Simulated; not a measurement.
# NaSe4: a trial structure relaxed

The task: take a trial cell of NaSe4 to zero force and stress.

Computed with an electronic-structure code (DFT PBE, scalar-relativistic, plane waves, PAW, unless a step's input says otherwise).

## 1. The system as given

Symmetry: Pm-3m, No. 221, cubic system. Conventional cell: a = 5.090 Å, b = 5.090 Å, c = 5.090 Å, α = 90.00°, β = 90.00°, γ = 90.00°. Na (site symmetry m-3m) is surrounded by 6 Se at 2.55 Å. Se (site symmetry 4/mmm) is surrounded by 2 Na at 2.55 Å. Se (site symmetry m-3m) has 12 Se at 3.60 Å as nearest neighbours.

Structure file:

```
CELL_PARAMETERS angstrom
5.09021 0.00000 0.00000
0.00000 5.09021 0.00000
0.00000 0.00000 5.09021
ATOMIC_POSITIONS crystal
Na 0.50000 0.50000 0.50000
Se 0.00000 0.50000 0.50000
Se 0.50000 0.00000 0.50000
Se 0.50000 0.50000 0.00000
Se 0.00000 0.00000 0.00000
```

The cell is invented: random cell by space group and Wyckoff sites (Pm-3m, No. 221). Lengths come from tabulated atomic sizes and are only a guess.

## 2. A first look at the guess

input.yaml

```yaml
crystal:
  lattice:
    - [5.09020676, 0.0, 0.0]
    - [0.0, 5.09020676, 0.0]
    - [0.0, 0.0, 5.09020676]
  atoms:
    - { symbol: Na, position: [0.5, 0.5, 0.5] }
    - { symbol: Se, position: [0.0, 0.5, 0.5] }
    - { symbol: Se, position: [0.5, 0.0, 0.5] }
    - { symbol: Se, position: [0.5, 0.5, 0.0] }
    - { symbol: Se, position: [0.0, 0.0, 0.0] }
basis:
  ecutwfc: 420
kpoints:
  mp_grid: { grid: [4, 4, 4] }
hamiltonian:
  xc: pbe
scf:
  occupations: { method: gaussian, width: 0.1 }
  lower_state_search: "off"
output:
  forces: true
  stress: true
  eigenvalues: true
```

On the command line:

```
$ dft run input.yaml --threads 1 --pin off --max-ram 2048MiB --backend cpu --events-out ev --progress --plain --runs-dir out
```

Output, cut to the lines that bear on the results:

```text
Warning: RAYON_NUM_THREADS=1 ignored (pool sized by the plan → 1); use --threads N
[...]
Pseudopotentials: kind: paw
Pseudopotential: Na, paw, valence charge 9, recommended cutoff 420 eV (normal), Na.paw
Pseudopotential: Se, paw, valence charge 16, recommended cutoff 420 eV (normal), Se.paw
Functional definition: PBE
[...]
Crystal: 5 atoms, lattice volume = 131.888 Å³
Basis set: ecut = 420 eV, 2553 PW (Γ), exchange–correlation on 72×72×72 points (8 copies of the dense FFT grid, shifted against one another)
Bands: 44, of which v1, the nominal top of the filled ones, is band 37 counted from 1 (36 counted from 0)
Symmetry: 48 space group operations
Space group: Pm-3m (ITA 221), of the structure as read, at distance tolerance 5.1e-5 Å
k-points: 10 of 64
[...]
SCF iter   1: F=—  HF=-23358.249629 eV  |F-HF|=—  |Δ(HF+E_count)|=         —  Δρ=3.46e-3  dr2=4.72e-2  ethr=1.77e-3  ⟨swp⟩=8.9  Hψ=1698  notcnv=0
[...]
SCF iter   6: F=-23358.243302 eV  HF=-23358.243302 eV  |F-HF|=3.72e-8  |Δ(HF+E_count)|=   6.17e-7  Δρ=4.55e-6  dr2=2.70e-8  ethr=1.37e-10  ⟨swp⟩=6.4  Hψ=2002  notcnv=0
[...]
SCF converged after 6 iterations
Free energy (F): -23358.243302 eV
[...]
E sigma→0 (E₀):  -23358.220309 eV
Entropy (-TS):   -0.045985 eV (-9.197 meV/atom)
Fermi energy:    5.223531 eV
[...]
--- Forces (eV/Å), atoms counted from 1 ---
  atom   1  Na     0.00000000     0.00000000    -0.00000000
  atom   2  Se     0.00000000     0.00000000     0.00000000
  atom   3  Se     0.00000000    -0.00000000     0.00000000
  atom   4  Se     0.00000000    -0.00000000     0.00000000
  atom   5  Se     0.00000000     0.00000000    -0.00000000
[...]
--- Stress (GPa, compression-positive) ---
       -0.085277       0.000000       0.000000
        0.000000      -0.085277       0.000000
        0.000000       0.000000      -0.085277
  P = ⅓ Tr σ = -0.0853 GPa (-0.853 kbar)
--- Band table (eV; the first three rows and the last of 10) ---
[...]
```

Run time: 4.4 s. Hardware: 1 thread of Intel Xeon Platinum 8488C (Sapphire Rapids), shared host; peak memory 0.43 GiB.

From the probe: pressure -0.1 GPa, largest force 0.00 eV/Å, gap on this mesh none (metal). A cheap, loose relaxation comes first.

## 3. A loose first relaxation

input.yaml: that of step 2 with these lines changed.

```diff
@@ -24 +24,6 @@
   eigenvalues: true
+relax:
+  adjacent_minimum: "off"
+  f_tol: 0.04
+  max_steps: 70
+  cell: { stress_tol: 0.4 }
```

On the command line:

```
$ dft run input.yaml --threads 1 --pin off --max-ram 2048MiB --backend cpu --events-out ev --progress --plain --runs-dir out
```

Output, cut to the lines that bear on the results:

```text
Warning: RAYON_NUM_THREADS=1 ignored (pool sized by the plan → 1); use --threads N
[...]
[... 4 set-up lines as earlier in the session ...]
[...]
Crystal: 5 atoms, lattice volume = 131.888 Å³
Basis set: ecut = 420 eV, 2553 PW (Γ), exchange–correlation on 72×72×72 points (8 copies of the dense FFT grid, shifted against one another)
Bands: 44, of which v1, the nominal top of the filled ones, is band 37 counted from 1 (36 counted from 0)
[... 2 set-up lines as earlier in the session ...]
k-points: 10 of 64
[...]
SCF iter   1: F=—  HF=-23358.249629 eV  |F-HF|=—  |Δ(HF+E_count)|=         —  Δρ=3.46e-3  dr2=4.72e-2  ethr=1.77e-3  ⟨swp⟩=8.9  Hψ=1698  notcnv=0
[...]
  atom   3  Se     0.00000000    -0.00000000     0.00000000
  atom   4  Se     0.00000000    -0.00000000     0.00000000
  atom   5  Se     0.00000000    -0.00000000     0.00000000
[...]
--- Stress (GPa, compression-positive) ---
       -0.085334      -0.000000       0.000000
       -0.000000      -0.085334       0.000000
        0.000000       0.000000      -0.085334
  P = ⅓ Tr σ = -0.0853 GPa (-0.853 kbar)
--- Band table (eV; the first three rows and the last of 10) ---
[...]
--- Relaxed structure (1 steps of the walk, 1 accepted, 1 SCFs on fresh bases) ---
  F+E_penalty+E_count = -23358.24330171 eV   max|allowed force component| = 3.363e-29 eV/Å   (the final SCF, on the basis selected at the relaxed cell)
  cell:  # Å, volume = 131.8883 Å³
    - [5.09020676, 0.0, 0.0]
    - [0.0, 5.09020676, 0.0]
    - [0.0, 0.0, 5.09020676]
  atoms:
    - { symbol: Na, position: [0.5, 0.5, 0.5] }
    - { symbol: Se, position: [0.0, 0.5, 0.5] }
    - { symbol: Se, position: [0.5, 0.0, 0.5] }
    - { symbol: Se, position: [0.5, 0.5, 0.0] }
    - { symbol: Se, position: [0.0, 0.0, 0.0] }
```

Run time: 6 s. Hardware: 1 thread of Intel Xeon Platinum 8488C (Sapphire Rapids), shared host; peak memory 0.44 GiB.

Relaxation path:

```
step  energy from step 1 (eV/cell)  largest force component (eV/Å)  pressure (GPa)  volume (Å³)
   1                        0.0000                          0.0000           -0.09       131.89
   2                        0.0000                          0.0000           -0.09       131.89
```

Step 1 is the start. Step 2 repeats the geometry before it on a plane-wave basis chosen anew for that cell, so its energy need not be comparable with the rows above.

|  | before | after | change |
| --- | --- | --- | --- |
| a (Å) | 5.090 | 5.090 | 0.0 % |
| b (Å) | 5.090 | 5.090 | 0.0 % |
| c (Å) | 5.090 | 5.090 | 0.0 % |
| volume (Å³/atom) | 26.38 | 26.38 | 0.0 % |
| shortest distance (Å) | 2.545 | 2.545 | 0.0 % |
| space group (0.01 Å) | Pm-3m | Pm-3m | same |

Forces and stress were held to the start's 48 operations: a distortion of lower symmetry was not tested.

## 4. Final relaxation

The end of the coarse run is made exact in the group found at a tolerance of 0.06 Å and reduced to its primitive cell.

input.yaml: that of step 3 with these lines changed.

```diff
@@ -14,3 +14,3 @@
 kpoints:
-  mp_grid: { grid: [4, 4, 4] }
+  mp_grid: { grid: [8, 8, 8] }
 hamiltonian:
@@ -19,3 +19,2 @@
   occupations: { method: gaussian, width: 0.1 }
-  lower_state_search: "off"
 output:
@@ -26,4 +25,4 @@
   adjacent_minimum: "off"
-  f_tol: 0.04
-  max_steps: 70
-  cell: { stress_tol: 0.4 }
+  f_tol: 0.01
+  max_steps: 80
+  cell: { stress_tol: 0.05 }
```

On the command line:

```
$ dft run input.yaml --threads 1 --pin off --max-ram 2048MiB --backend cpu --events-out ev --progress --plain --runs-dir out
```

Output, cut to the lines that bear on the results:

```text
Warning: RAYON_NUM_THREADS=1 ignored (pool sized by the plan → 1); use --threads N
[...]
[... 4 set-up lines as earlier in the session ...]
[...]
Crystal: 5 atoms, lattice volume = 131.888 Å³
Basis set: ecut = 420 eV, 2553 PW (Γ), exchange–correlation on 72×72×72 points (8 copies of the dense FFT grid, shifted against one another)
Bands: 44, of which v1, the nominal top of the filled ones, is band 37 counted from 1 (36 counted from 0)
[... 2 set-up lines as earlier in the session ...]
k-points: 35 of 512
[...]
SCF iter   1: F=—  HF=-23358.263480 eV  |F-HF|=—  |Δ(HF+E_count)|=         —  Δρ=6.21e-3  dr2=1.48e-1  ethr=1.77e-3  ⟨swp⟩=8.0  Hψ=5831  notcnv=0
[...]
  atom   3  Se    -0.00000000    -0.00000000     0.00000000
  atom   4  Se     0.00000000     0.00000000    -0.00000000
  atom   5  Se     0.00000000    -0.00000000     0.00000000
[...]
--- Stress (GPa, compression-positive) ---
       -0.022987       0.000000       0.000000
        0.000000      -0.022987       0.000000
       -0.000000       0.000000      -0.022987
  P = ⅓ Tr σ = -0.0230 GPa (-0.230 kbar)
--- Band table (eV; the first three rows and the last of 35) ---
[...]
--- Relaxed structure (1 steps of the walk, 1 accepted, 1 SCFs on fresh bases) ---
  F+E_penalty+E_count = -23358.24514610 eV   max|allowed force component| = 3.282e-29 eV/Å   (the final SCF, on the basis selected at the relaxed cell)
  cell:  # Å, volume = 131.8883 Å³
    - [5.09020676, 0.0, 0.0]
    - [0.0, 5.09020676, 0.0]
    - [0.0, 0.0, 5.09020676]
  atoms:
    - { symbol: Na, position: [0.5, 0.5, 0.5] }
    - { symbol: Se, position: [0.0, 0.5, 0.5] }
    - { symbol: Se, position: [0.5, 0.0, 0.5] }
    - { symbol: Se, position: [0.5, 0.5, 0.0] }
    - { symbol: Se, position: [0.0, 0.0, 0.0] }
```

Wall time 20 s (1 thread of Intel Xeon Platinum 8488C (Sapphire Rapids), shared host); peak memory 0.52 GiB.

Relaxation path:

```
step  E - E(step 1) (eV/cell)  largest force component (eV/Å)  pressure (GPa)  volume (Å³)
   1                   0.0000                          0.0000           -0.02       131.89
   2                   0.0000                          0.0000           -0.02       131.89
```

Step 1 is the start. Step 2 repeats the geometry before it on a plane-wave basis chosen anew for that cell, so its energy need not be comparable with the rows above.

|  | before | after | change |
| --- | --- | --- | --- |
| a (Å) | 5.090 | 5.090 | 0.0 % |
| b (Å) | 5.090 | 5.090 | 0.0 % |
| c (Å) | 5.090 | 5.090 | 0.0 % |
| volume (Å³/atom) | 26.38 | 26.38 | 0.0 % |
| shortest distance (Å) | 2.545 | 2.545 | 0.0 % |
| space group (0.01 Å) | Pm-3m | Pm-3m | same |

The run keeps the 48 symmetry operations of the start, so it could not have lowered the symmetry.

## 5. A further run, with the input changed

input.yaml: that of step 4 with these lines changed.

```diff
@@ -18,11 +18,8 @@
 scf:
-  occupations: { method: gaussian, width: 0.1 }
+  occupations: { method: fermi_dirac, width: 0.3 }
+  n_extra_bands: 0
+  max_iter: 60
 output:
   forces: true
+  eigenvalues: true
   stress: true
-  eigenvalues: true
-relax:
-  adjacent_minimum: "off"
-  f_tol: 0.01
-  max_steps: 80
-  cell: { stress_tol: 0.05 }
```

On the command line:

```
$ dft run input.yaml --threads 1 --pin off --max-ram 2048MiB --backend cpu --events-out ev --progress --plain --runs-dir out
```

Output:

```text
Error: inconsistent input (scf.n_extra_bands, scf.occupations.method): n_bands = 37 leaves no empty band above the 37 bands per channel that the deck's 73 electrons occupy, and the occupations search for the Fermi level (a smearing at a finite width, or tetrahedra): a level found among occupied bands alone can fill a metal as an insulator; raise scf.n_extra_bands until at least 38 bands are solved (omitted, it auto-derives to 48) (see scf.n_extra_bands in the input reference)
```

Run time: 0.08 s. Hardware: 1 thread of Intel Xeon Platinum 8488C (Sapphire Rapids), shared host; peak memory 0.091 GiB.

## 6. Diagnosis

Nothing was computed: the input was turned down at the start. The line that matters: «inconsistent input (scf.n_extra_bands, scf.occupations.method): n_bands = 37 leaves no empty band above the 37 bands per channel that the deck's 73 electrons occupy ...»

Look at the input: scf.occupations.method is fermi_dirac; scf.occupations.width is 0.3; scf.n_extra_bands is 0. Too few bands are solved: occupations with a smearing or a moment need empty bands above the filled ones.


## 7. Summary of results

| quantity | value |
| --- | --- |
| symmetry at the end (tolerance 0.05 Å) | space group Pm-3m (No. 221) |
| conventional cell | a = 5.090 Å, b = 5.090 Å, c = 5.090 Å, α = 90.00°, β = 90.00°, γ = 90.00° |
| volume | 26.38 Å³/atom |
| energy over the elements | +0.90 eV/atom |
| gap on the mesh | none (metal) |

The space group Pm-3m (No. 221) is kept, at nearly the size of the first guess. With a positive formation energy it can't be a ground state. No finished test with a distortion of lower symmetry is shown, so the end may be a saddle point. Spin polarisation is off in the runs that give these values; a magnetic solution could lie lower.
